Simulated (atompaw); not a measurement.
**How the radius of the compensation charge shapes a PAW (atompaw) potential for Pa**

Aim: generate and test one potential in full, then change the radius of the compensation charge and see what happens to hardness, ghosts and scattering.

Method: atompaw 4.2.0.5, PBE, scalar-relativistic.

3 further runs of the same task are left out: 3 set aside as unsound or not needed.

## 1. Starting point

The settings as typed:

| Item | Value |
| --- | --- |
| element | protactinium (Pa, Z = 91) |
| type | PAW |
| frozen core | [Xe] 4f14 |
| valence charge | 23 |
| reference configuration | 5d10 5f2 6s2 6p6 6d1 7s1 7p0 (charge +1) |
| partial waves | 6s (bound): rc 2.35 bohr; 7s (bound): rc 2.60 bohr; 6p (bound): rc 2.35 bohr; 7p (bound, empty): rc 2.60 bohr; 5d (bound): rc 1.20 bohr; 6d (bound): rc 1.40 bohr; 5f (bound): rc 2.60 bohr; 5f channel at 1.3 Ry: rc 2.60 bohr |
| local potential | troulliermartins scheme with l = 4 at -0.5 Ry, radius 2.05 bohr |
| core correction | smooth core density matched at 2.45 bohr |
| augmentation charge | besselshape compensation charge, radius 1.58 bohr; PAW radius 2.60 bohr; waves and projectors: custom rrkj vanderbiltortho |

The outer shells as boxes (Hund's rule for the drawing; the calculation is spin-unpolarised):

```
[Xe] core
4f [↑↓][↑↓][↑↓][↑↓][↑↓][↑↓][↑↓]
5d [↑↓][↑↓][↑↓][↑↓][↑↓]
5f [↑ ][↑ ][  ][  ][  ][  ][  ]
6s [↑↓]
6p [↑↓][↑↓][↑↓]
6d [↑ ][  ][  ][  ][  ]
7s [↑ ]
7p [  ][  ][  ]
```

An earlier all-electron run gives the scale for the radii.

All-electron outer shells of the reference configuration (PBE, scalar-relativistic, ld1.x):

| shell | level (eV) | outermost node (bohr) | outermost maximum (bohr) |
| --- | --- | --- | --- |
| 5s | -300.59 | 0.38 | 0.65 |
| 5p | -202.86 | 0.41 | 0.71 |
| 5d | -99.05 | 0.43 | 0.82 |
| 6s | -51.64 | 0.80 | 1.39 |
| 6p | -28.36 | 0.91 | 1.65 |
| 7s | -9.12 | 1.79 | 3.41 |
| 5f | -8.26 | 0.45 | 1.11 |
| 6d | -7.81 | 1.10 | 2.40 |
| 7p | -5.29 | 2.23 | 4.49 |

## 2. The first potential

Pa.input

```
Pa 91
GGA-PBE scalarrelativistic loggrid 2001 logderivrange -9 5 351
7 7 6 5 0 0
7 0 1
7 1 0
6 2 1
5 3 2
0 0 0
c
c
c
c
c
v
v
c
c
c
c
v
v
c
c
v
v
c
v
3
2.60 1.58 2.05 2.45
n
n
n
y
1.3
n
custom rrkj vanderbiltortho besselshape
4 -0.5 troulliermartins
2.35
2.60
2.35
2.60
1.20
1.40
2.60
2.60
PWSCFOUT
UPFDX 0.0125d0 UPFXMIN -7.d0 UPFZMESH 91.d0
END
```

The run is started by

```console
$ atompaw < Pa.input > Pa.log
```

The output, the file Pa (summary file):

```text
 Completed calculations for Pa (AE)

 Exchange-correlation type: GGA, Perdew-Burke-Ernzerhof

 Radial integration grid is logarithmic 
 r0 =   7.6178356E-05 h =   6.9322304E-03   n =      2001 rmax =   8.0000000E+01

 Scalar relativistic calculation

 AEatom converged in  37 iterations
   nz     =  91.00
   delta  =       1.948311252424E-14

 All Electron Orbital energies:         
  n  l      occupancy      energy
  1  0      2.0000000E+00 -8.3098105E+03
  2  0      2.0000000E+00 -1.5475463E+03
  3  0      2.0000000E+00 -3.8953024E+02
  4  0      2.0000000E+00 -9.8836314E+01
  5  0      2.0000000E+00 -2.2092942E+01
  6  0      2.0000000E+00 -3.7952964E+00
  7  0      1.0000000E+00 -6.7049868E-01
  2  1      6.0000000E+00 -1.2896528E+03
  3  1      6.0000000E+00 -3.1777538E+02
  4  1      6.0000000E+00 -7.5399755E+01
  5  1      6.0000000E+00 -1.4909798E+01
  6  1      6.0000000E+00 -2.0842961E+00
  7  1      0.0000000E+00 -3.8894096E-01
  3  2      1.0000000E+01 -2.5469084E+02
  4  2      1.0000000E+01 -5.1520252E+01
  5  2      1.0000000E+01 -7.2798532E+00
  6  2      1.0000000E+00 -5.7428609E-01
  4  3      1.4000000E+01 -2.6078626E+01
  5  3      2.0000000E+00 -6.0703868E-01

 Total energy
   Total                    :   -54411.34306585319428

 ---
 Completed calculations for Pa (SC)

 Exchange-correlation type: GGA, Perdew-Burke-Ernzerhof

 Radial integration grid is logarithmic 
 r0 =   7.6178356E-05 h =   6.9322304E-03   n =      2001 rmax =   8.0000000E+01

 Scalar relativistic calculation

 SCatom converged in   4 iterations
   nz     =  91.00
   delta  =       3.123645694797E-15

 Valence Electron Orbital energies:         
  n  l      occupancy      energy
   6  0      2.0000000E+00 -3.7952964E+00
   7  0      1.0000000E+00 -6.7049868E-01
   6  1      6.0000000E+00 -2.0842961E+00
   7  1      0.0000000E+00 -3.8894096E-01
   5  2      1.0000000E+01 -7.2798532E+00
   6  2      1.0000000E+00 -5.7428609E-01
   5  3      2.0000000E+00 -6.0703869E-01

 Total energy
   Total                    :   -54411.34306587884203
   Valence                  :    -1272.60343890268086

 PAW parameters: 
       lmax =            3
         rc =    2.6051142603703599     
        irc =         1507
   rc_shape =    1.5814418923740812     
    rc_vloc =    2.0580788096367102     
    rc_core =    2.4645692003342226     
   Vloc: Norm-conserving Troullier-Martins with l= 4;e=  -5.0000E-01
   Projector type: RRKJ pseudization + Vanderbilt ortho.
   Bessel compensation charge shape zeroed at   1.5814E+00

 Number of basis functions     8
 No.   n  nodes  l      Energy         Cp coeff         Occ
  1    6    5    0   -0.3795296E+01 -0.3718121E+02  0.2000000E+01
  2    7    6    0   -0.6704987E+00 -0.8209324E+02  0.1000000E+01
  3    6    4    1   -0.2084296E+01 -0.1073570E+02  0.6000000E+01
  4    7    5    1   -0.3889410E+00 -0.4307031E+02  0.0000000E+00
  5    5    2    2   -0.7279853E+01 -0.5037802E+00  0.1000000E+02
  6    6    3    2   -0.5742861E+00 -0.1504333E+01  0.1000000E+01
  7    5    1    3   -0.6070387E+00  0.7021862E+01  0.2000000E+01
  8  999    2    3    0.1300000E+01 -0.5093168E+01  0.0000000E+00

 Eigenvalues of overlap operator (in the basis of projectors):
    1        1.47959259E-02
    2        1.38345763E-01
    3        2.05381698E-01
    4        2.11407533E+00
    5        4.18885587E+01
    6        2.23411636E+02
    7        2.67098736E+04
    8        3.88735247E+05

 Orbital leakage outside PAW augmentation regions
   orb  is_core?  %out_of_sphere
   1 0    T           0.00
   2 0    T           0.00
   3 0    T           0.00
   4 0    T           0.00
   5 0    T           0.00
   6 0    F           2.49
   7 0    F          86.76
   2 1    T           0.00
   3 1    T           0.00
   4 1    T          -0.00
   5 1    T           0.00
   6 1    F          11.70
   7 1    F          94.86
   3 2    T           0.00
   4 2    T           0.00
   5 2    F           0.02
   6 2    F          58.37
   4 3    T           0.00
   5 3    F           9.96

 Summary of PAW energies
   Total valence energy     :  -1272.60344756547829
   Smooth energy            :    307.93849344971647
   One center               :  -1580.54194101519488
   Smooth kinetic           :    166.74500699546587
   Vloc energy              :     31.98229274881650
   Smooth exch-corr         :    -36.88762239498922
   One-center xc            :   -888.16091290104066

  Detected negative values for pseudo core + nhat
    which may cause trouble 
  Please try reducing rc_core and or adjusting compensation charge shape
```

Run time: 25 s. Hardware: 1 thread of Intel Xeon Platinum 8259CL at 2.50GHz, shared host.

All-electron and pseudo partial waves u(r) = r·R(r), from the program's wave files:

| r (bohr) | 5f AE | 5f PS |
| --- | --- | --- |
| 0.100 | -0.1373 | 0.0000 |
| 0.200 | -0.3787 | 0.0005 |
| 0.300 | -0.3523 | 0.0024 |
| 0.400 | -0.1330 | 0.0073 |
| 0.500 | 0.1376 | 0.0169 |
| 0.600 | 0.3820 | 0.0330 |
| 0.700 | 0.5716 | 0.0571 |
| 0.800 | 0.7031 | 0.0898 |
| 0.900 | 0.7843 | 0.1311 |
| 1.000 | 0.8263 | 0.1801 |
| 1.100 | 0.8397 | 0.2348 |
| 1.200 | 0.8332 | 0.2926 |
| 1.300 | 0.8133 | 0.3504 |
| 1.400 | 0.7846 | 0.4047 |
| 1.500 | 0.7504 | 0.4523 |
| 1.600 | 0.7132 | 0.4905 |
| 1.700 | 0.6744 | 0.5173 |
| 1.800 | 0.6354 | 0.5318 |
| 1.900 | 0.5969 | 0.5342 |
| 2.000 | 0.5594 | 0.5255 |
| 2.100 | 0.5235 | 0.5078 |
| 2.200 | 0.4893 | 0.4836 |
| 2.300 | 0.4569 | 0.4556 |
| 2.400 | 0.4264 | 0.4264 |
| 2.500 | 0.3978 | 0.3979 |
| 2.600 | 0.3711 | 0.3711 |

## 3. Logarithmic derivatives

Taken from the files of the generation run. The phase is arctan(r·u′/u) with u = r·R, unwrapped, with energies in Ry. A pole is an energy at which the radial function vanishes at the test radius. The pseudo phase is shifted by a multiple of π to meet the all-electron one at the reference energy. Levels narrower than the energy grid can be missing from the poles. The last column is the largest difference on the grid between −1 and +1 Ry.

| channel | radius (bohr) | reference (Ry) | poles AE | poles PS | window around the reference with phases within 0.05 rad (Ry) | largest difference near zero (rad) |
| --- | --- | --- | --- | --- | --- | --- |
| s | 2.60 | -0.67 | -3.54, 4.51 | -3.54, 4.78 | the whole range | 0.010 |
| p | 2.60 | -0.39 | -1.38 | -1.39 | below 1.8 | 0.004 |
| d | 2.60 | -0.57 | -7.26, 1.43 | -7.26, 1.43 | below 4.4 | 0.000 |
| f | 2.60 | -0.61 | -0.31 | -0.31, 5.00 | the whole range | 0.004 |

Phases (rad) along the scan:

```
E (Ry)    s AE    s PS    f AE    f PS
 -9.00   1.423   1.423   1.442   1.442
 -8.52   1.417   1.417   1.439   1.438
 -8.04   1.411   1.411   1.435   1.434
 -7.56   1.403   1.403   1.431   1.429
 -7.08   1.393   1.393   1.426   1.425
 -6.60   1.382   1.382   1.420   1.419
 -6.12   1.367   1.367   1.415   1.413
 -5.64   1.346   1.346   1.408   1.407
 -5.16   1.313   1.313   1.400   1.399
 -4.68   1.245   1.245   1.391   1.390
 -4.20   0.927   0.927   1.381   1.379
 -3.72  -1.436  -1.436   1.368   1.366
 -3.24  -1.666  -1.666   1.352   1.350
 -2.76  -1.738  -1.738   1.331   1.329
 -2.28  -1.788  -1.788   1.300   1.298
 -1.80  -1.840  -1.840   1.251   1.249
 -1.32  -1.905  -1.905   1.143   1.141
 -0.84  -2.003  -2.003   0.472   0.469
 -0.36  -2.179  -2.179  -1.533  -1.534
  0.12  -2.567  -2.565  -1.749  -1.750
  0.60  -3.379  -3.370  -1.867  -1.867
  1.08  -4.051  -4.042  -2.009  -2.010
  1.56  -4.340  -4.332  -2.281  -2.282
  2.04  -4.480  -4.472  -2.982  -2.997
  2.52  -4.560  -4.553  -3.921  -3.950
  3.00  -4.614  -4.606  -4.322  -4.345
  3.48  -4.652  -4.644  -4.490  -4.511
  3.96  -4.683  -4.673  -4.580  -4.601
  4.44  -4.709  -4.697  -4.639  -4.661
  4.92  -4.732  -4.718  -4.682  -4.706
```

## 4. Cutoff and ghost test in a Bessel basis

This step uses the generator's waves and projectors in a separate script. Basis: spherical Bessel functions vanishing at 20 bohr, q² up to the cutoff; potential fixed at the reference.

All-electron valence levels (Ry): 6s -3.7953, 7s -0.6705, 6p -2.0843, 7p -0.3889, 5d -7.2799, 6d -0.5743, 5f -0.6070. The lowest levels of each channel (Ry) by cutoff; the last column sums, over occupied levels, occupation times the distance from the level at 400 Ry. A positive value at high cutoff is not a bound level.

| cutoff (Ry) | s #1 | s #2 | s #3 | p #1 | p #2 | d #1 | d #2 | f #1 | Σ f·Δε (mRy) |
| --- | --- | --- | --- | --- | --- | --- | --- | --- | --- |
| 8 | -3.7906 | -1.6206 | -0.3548 | -2.0616 | -0.3766 | -2.3609 | -0.2533 | -0.0876 | 51009.8 |
| 18 | -12.3367 | -3.7952 | -0.6704 | -2.0842 | -0.3888 | -5.7643 | -0.3841 | -0.6048 | 15350.6 |
| 30 | -17.5910 | -3.7953 | -0.6705 | -2.0843 | -0.3889 | -6.8693 | -0.4543 | -0.6069 | 4224.6 |
| 50 | -18.6491 | -3.7953 | -0.6705 | -2.0843 | -0.3889 | -7.2275 | -0.5109 | -0.6070 | 586.2 |
| 70 | -18.6497 | -3.7953 | -0.6705 | -2.0843 | -0.3889 | -7.2748 | -0.5567 | -0.6070 | 67.1 |
| 110 | -18.6500 | -3.7953 | -0.6705 | -2.0843 | -0.3889 | -7.2787 | -0.5732 | -0.6070 | 11.4 |
| 120 | -18.6502 | -3.7953 | -0.6705 | -2.0843 | -0.3889 | -7.2793 | -0.5737 | -0.6070 | 5.6 |
| 160 | -18.6504 | -3.7953 | -0.6705 | -2.0843 | -0.3889 | -7.2796 | -0.5741 | -0.6070 | 2.2 |
| 200 | -18.6504 | -3.7953 | -0.6705 | -2.0843 | -0.3889 | -7.2797 | -0.5742 | -0.6070 | 0.5 |
| 260 | -18.6504 | -3.7953 | -0.6705 | -2.0843 | -0.3889 | -7.2797 | -0.5743 | -0.6070 | 0.2 |
| 400 | -18.6504 | -3.7953 | -0.6705 | -2.0843 | -0.3889 | -7.2798 | -0.5743 | -0.6070 | 0.0 |

The sum stays within 10 mRy from 120 Ry and within 1 mRy from 200 Ry. The sum leaves out empty levels, which can need more. Ghost test: ghost state, bound below the all-electron valence or empty levels of the same l: s at -253.8 eV.

## 5. Variant: radius of the compensation charge (bohr) = 1.72

Pa.input, as its differences from that of step 2:

```diff
@@ -28,3 +28,3 @@
 3
-2.60 1.58 2.05 2.45
+2.60 1.72 2.05 2.45
 n
```

The run is started by

```console
$ atompaw < Pa.input > Pa.log
```

Output in the file Pa (summary file):

```text
 Completed calculations for Pa (AE)

 Exchange-correlation type: GGA, Perdew-Burke-Ernzerhof

 Radial integration grid is logarithmic 
 r0 =   7.6178356E-05 h =   6.9322304E-03   n =      2001 rmax =   8.0000000E+01

 Scalar relativistic calculation

 AEatom converged in  37 iterations
   nz     =  91.00
   delta  =       1.948311252424E-14

[... all-electron levels as in step 2 ...]

 Total energy
   Total                    :   -54411.34306585319428

 ---
 Completed calculations for Pa (SC)

 Exchange-correlation type: GGA, Perdew-Burke-Ernzerhof

 Radial integration grid is logarithmic 
 r0 =   7.6178356E-05 h =   6.9322304E-03   n =      2001 rmax =   8.0000000E+01

 Scalar relativistic calculation

 SCatom converged in   4 iterations
   nz     =  91.00
   delta  =       3.123645694797E-15

 Valence Electron Orbital energies:         
  n  l      occupancy      energy
   6  0      2.0000000E+00 -3.7952964E+00
   7  0      1.0000000E+00 -6.7049868E-01
   6  1      6.0000000E+00 -2.0842961E+00
   7  1      0.0000000E+00 -3.8894096E-01
   5  2      1.0000000E+01 -7.2798532E+00
   6  2      1.0000000E+00 -5.7428609E-01
   5  3      2.0000000E+00 -6.0703869E-01

 Total energy
   Total                    :   -54411.34306587884203
   Valence                  :    -1272.60343890268086

 PAW parameters: 
       lmax =            3
         rc =    2.6051142603703599     
        irc =         1507
   rc_shape =    1.7305861517312240     
    rc_vloc =    2.0580788096367102     
    rc_core =    2.4645692003342226     
   Vloc: Norm-conserving Troullier-Martins with l= 4;e=  -5.0000E-01
   Projector type: RRKJ pseudization + Vanderbilt ortho.
   Bessel compensation charge shape zeroed at   1.7306E+00

 Number of basis functions     8
 No.   n  nodes  l      Energy         Cp coeff         Occ
  1    6    5    0   -0.3795296E+01 -0.3718121E+02  0.2000000E+01
  2    7    6    0   -0.6704987E+00 -0.8209324E+02  0.1000000E+01
  3    6    4    1   -0.2084296E+01 -0.1073570E+02  0.6000000E+01
  4    7    5    1   -0.3889410E+00 -0.4307031E+02  0.0000000E+00
  5    5    2    2   -0.7279853E+01 -0.5037802E+00  0.1000000E+02
  6    6    3    2   -0.5742861E+00 -0.1504333E+01  0.1000000E+01
  7    5    1    3   -0.6070387E+00  0.7021862E+01  0.2000000E+01
  8  999    2    3    0.1300000E+01 -0.5093168E+01  0.0000000E+00

 Eigenvalues of overlap operator (in the basis of projectors):
    1        1.47959259E-02
    2        1.38345763E-01
    3        2.05381698E-01
    4        2.11407533E+00
    5        4.18885587E+01
    6        2.23411636E+02
    7        2.67098736E+04
    8        3.88735247E+05

 Orbital leakage outside PAW augmentation regions
   orb  is_core?  %out_of_sphere
   1 0    T           0.00
   2 0    T           0.00
   3 0    T           0.00
   4 0    T           0.00
   5 0    T           0.00
   6 0    F           2.49
   7 0    F          86.76
   2 1    T           0.00
   3 1    T           0.00
   4 1    T          -0.00
   5 1    T           0.00
   6 1    F          11.70
   7 1    F          94.86
   3 2    T           0.00
   4 2    T           0.00
   5 2    F           0.02
   6 2    F          58.37
   4 3    T           0.00
   5 3    F           9.96

 Summary of PAW energies
   Total valence energy     :  -1272.60344221569244
   Smooth energy            :    236.68902255063196
   One center               :  -1509.29246476632443
   Smooth kinetic           :    166.74500699546587
   Vloc energy              :      5.46249152931469
   Smooth exch-corr         :    -36.88762239498922
   One-center xc            :   -888.16091290104066

  Detected negative values for pseudo core + nhat
    which may cause trouble 
  Please try reducing rc_core and or adjusting compensation charge shape
```

Run time: 28 s. Hardware: 1 thread of Intel Xeon Platinum 8259CL at 2.50GHz, shared host.

Against the first potential, the loose cutoff stays at 120 Ry and a bound ghost remains (s). The cutoff and ghost tests hold the potential at its reference, so a core or compensation setting can't move them.

## 6. Results

Cutoffs, loose and tight: the cutoffs (Ry, on a coarse ladder) from which the occupation-weighted sum of valence levels, in a spherical-Bessel basis at the reference potential, stays within 10 and 1 mRy of its value at 400 Ry; empty and scattering waves don't count. The number of plane waves in a given cell goes as the cutoff to the power 3/2; it is given for the loose cutoff, relative to the first potential. The phase difference is the largest within 1 Ry of zero, over the channels with partial waves.

```tsv
radius of the compensation charge (bohr)	outcome	cutoff, loose	cutoff, tight	plane waves, relative	bound ghosts	phase difference near zero (rad)	lowest overlap eigenvalue (Bessel basis)
1.58 (first)	generated, no UPF (negative core plus compensation charge)	120 Ry	200 Ry	1.00	s	0.010	0.024
1.72	generated, no UPF (negative core plus compensation charge)	120 Ry	200 Ry	1.00	s	0.010	0.024
```

In words: The loose cutoff is 120 Ry at 1.58 and 120 Ry at 1.72. The cutoffs concern the waves at a fixed potential, which this setting can't move; it bears on the density and its cutoff, which were not tested. Every potential shown has a bound ghost; this setting does not remove it.

The first potential by itself. A bound ghost (s) makes it unfit for use: electrons can fall into a state that the atom doesn't have. The potential is hard: the looser tolerance needs 120 Ry. Near zero energy the phases of the channels with partial waves agree within 0.010 rad.
